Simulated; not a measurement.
# CH3AlBr: rigid scan of one bond length in Python

How does the energy of CH3AlBr change as one bond is stretched? Aim: a rigid scan of one bond length, for CH3AlBr, run from a script.

All numbers are computed with the Python package of the program. Level of theory: PBE0/def2-SVP.

## (1) The system

Bond lengths: C1–Al2 1.924 Å, Al2–Br3 2.356 Å, C1–H4 1.171 Å, C1–H5 1.107 Å, C1–H6 1.138 Å. Angles: C1–Al2–Br3 119.1°, Al2–C1–H4 109.2°, Al2–C1–H5 113.1°, Al2–C1–H6 112.8°, H4–C1–H5 109.0°, H4–C1–H6 106.5°, H5–C1–H6 106.1°.

The script holds or builds the structure itself.

## (2) Script

Contents of run_scan.py:

```python
import warnings

import dft as az
from ase import Atoms
import matplotlib.pyplot as plt
import numpy as np


def main() -> None:
    warnings.simplefilter("ignore", az.DeckWarning)

    atoms = Atoms(["C", "Al", "Br", "H", "H", "H"], positions=[
        [-0.3858, 0.4911, -0.306],
        [1.1068, -0.7234, -0.2996],
        [1.4079, -2.158, 1.5454],
        [0.0121, 1.5892, -0.3943],
        [-1.0167, 0.409, 0.5998],
        [-1.0822, 0.3281, -1.1915],
    ])
    system = az.Crystal.molecule_from_ase(atoms)

    symbols = [site.symbol for site in system.cartesian_sites]
    start = np.array([site.position_ang for site in system.cartesian_sites])
    axis = (start[1] - start[0]) / np.linalg.norm(start[1] - start[0])
    moving = [1, 2]
    lengths, energies = [1.64, 1.77, 1.92, 2.12, 2.41, 2.89, 3.46, 4.23], []
    for length in lengths:
        xyz = start.copy()
        xyz[moving] += (length - np.linalg.norm(start[1] - start[0])) * axis
        point = az.Crystal.molecule()
        for symbol, place in zip(symbols, xyz):
            point = point.atom(symbol, place.tolist())
        model = point.calculation()
        model = model.basis(gaussian="def2-SVP")
        model = model.functional("pbe0")
        model = model.spin("collinear", total=1)
        rep = model.run(threads=1, backend="cpu").report
        energies.append(rep["free_energy_ev"])
        print(f"r = {length:6.3f} A  E = {energies[-1]:.5f} eV  <S^2> = {abs(rep['mean_field']['state']['spin_squared']):.3f}")

    print("energy above the lowest point (eV):", [round(e - min(energies), 3) for e in energies])
    plt.figure(figsize=(4.5, 3))
    plt.plot(lengths, np.array(energies) - min(energies), "o-")
    plt.xlabel("bond length (A)")
    plt.ylabel("E - E(min) (eV)")
    plt.tight_layout()
    plt.savefig("scan.png", dpi=100)


if __name__ == "__main__":
    main()
```

## (3) What the engine is handed

The package turns the script's settings into the engine's input (first run):

```yaml
crystal:
  periodic: [false, false, false]
  atoms:
    - { symbol: C, position_ang: [-0.3858, 0.4911, -0.306] }
    - { symbol: Al, position_ang: [0.8862844487094756, -0.5439707242112142, -0.30054553097163295] }
    - { symbol: Br, position_ang: [1.1873844487094756, -1.978570724211214, 1.5444544690283672] }
    - { symbol: H, position_ang: [0.0121, 1.5892, -0.3943] }
    - { symbol: H, position_ang: [-1.0167, 0.409, 0.5998] }
    - { symbol: H, position_ang: [-1.0822, 0.3281, -1.1915] }
basis:
  gaussian:
    orbitals: def2-SVP
hamiltonian:
  xc: pbe0
magnetization:
  spin_polarized: true
  initial_magnetization: 1.0
```

## (4) Launch

Command:

```console
$ python run_scan.py
```

Output:

```text
r =  1.640 A  E = -77704.88274 eV  <S^2> = 0.751
r =  1.770 A  E = -77705.73372 eV  <S^2> = 0.752
r =  1.920 A  E = -77706.06388 eV  <S^2> = 0.752
r =  2.120 A  E = -77705.94766 eV  <S^2> = 0.754
r =  2.410 A  E = -77705.36407 eV  <S^2> = 0.761
r =  2.890 A  E = -77704.48009 eV  <S^2> = 0.791
r =  3.460 A  E = -77704.10760 eV  <S^2> = 0.766
r =  4.230 A  E = -77704.00822 eV  <S^2> = 0.754
energy above the lowest point (eV): [1.181, 0.33, 0.0, 0.116, 0.7, 1.584, 1.956, 2.056]
```

Run time: 29 s. Hardware: 1 thread of Arm Neoverse V2, shared host; peak memory 0.31 GiB.

## (5) What changed from run to run

The engine's inputs for some of the other runs:

Run 2, against run 1:

```diff
@@ -5,2 +5,2 @@
-    - { symbol: Al, position_ang: [0.8862844487094756, -0.5439707242112142, -0.30054553097163295] }
-    - { symbol: Br, position_ang: [1.1873844487094756, -1.978570724211214, 1.5444544690283672] }
+    - { symbol: Al, position_ang: [0.9871204111071781, -0.6260190133255178, -0.3001131645242624] }
+    - { symbol: Br, position_ang: [1.288220411107178, -2.0606190133255176, 1.5448868354757377] }
```

Run 5, against run 1:

```diff
@@ -5,2 +5,2 @@
-    - { symbol: Al, position_ang: [0.8862844487094756, -0.5439707242112142, -0.30054553097163295] }
-    - { symbol: Br, position_ang: [1.1873844487094756, -1.978570724211214, 1.5444544690283672] }
+    - { symbol: Al, position_ang: [1.4835436106035589, -1.0299490520420893, -0.2979845912448996] }
+    - { symbol: Br, position_ang: [1.7846436106035588, -2.464549052042089, 1.5470154087551005] }
```

Run 6, against run 1:

```diff
@@ -5,2 +5,2 @@
-    - { symbol: Al, position_ang: [0.8862844487094756, -0.5439707242112142, -0.30054553097163295] }
-    - { symbol: Br, position_ang: [1.1873844487094756, -1.978570724211214, 1.5444544690283672] }
+    - { symbol: Al, position_ang: [1.8558610102258446, -1.3328965810795177, -0.29638816128537754] }
+    - { symbol: Br, position_ang: [2.1569610102258445, -2.767496581079518, 1.5486118387146226] }
```

## (6) The runs side by side

One row for each of the 8 runs:

```csv
run,distance (Å),energy from run 3 (eV),<S²>,SCF cycles,CPU time (s)
1,1.64,1.1811,0.75,18,3.4
2,1.77,0.3302,0.75,18,3.4
3,1.92,0.0000,0.75,18,3.4
4,2.12,0.1162,0.75,21,3.4
5,2.41,0.6998,0.76,21,3.6
6,2.89,1.5838,0.79,22,3.5
7,3.46,1.9563,0.77,25,3.6
8,4.23,2.0557,0.75,22,3.2
```

## (7) Summary of results

| quantity | value |
| --- | --- |
| runs compared | 8 |
| range of energy | 2.056 eV |
| lowest point, distance (Å) | 1.92 |

What this shows: The curve has its lowest point inside the range, at 1.92. The ends stand 1.18 and 2.06 eV above it. The distance scanned is the script's pair 0, 1. The species is open-shell (spin multiplicity 2).
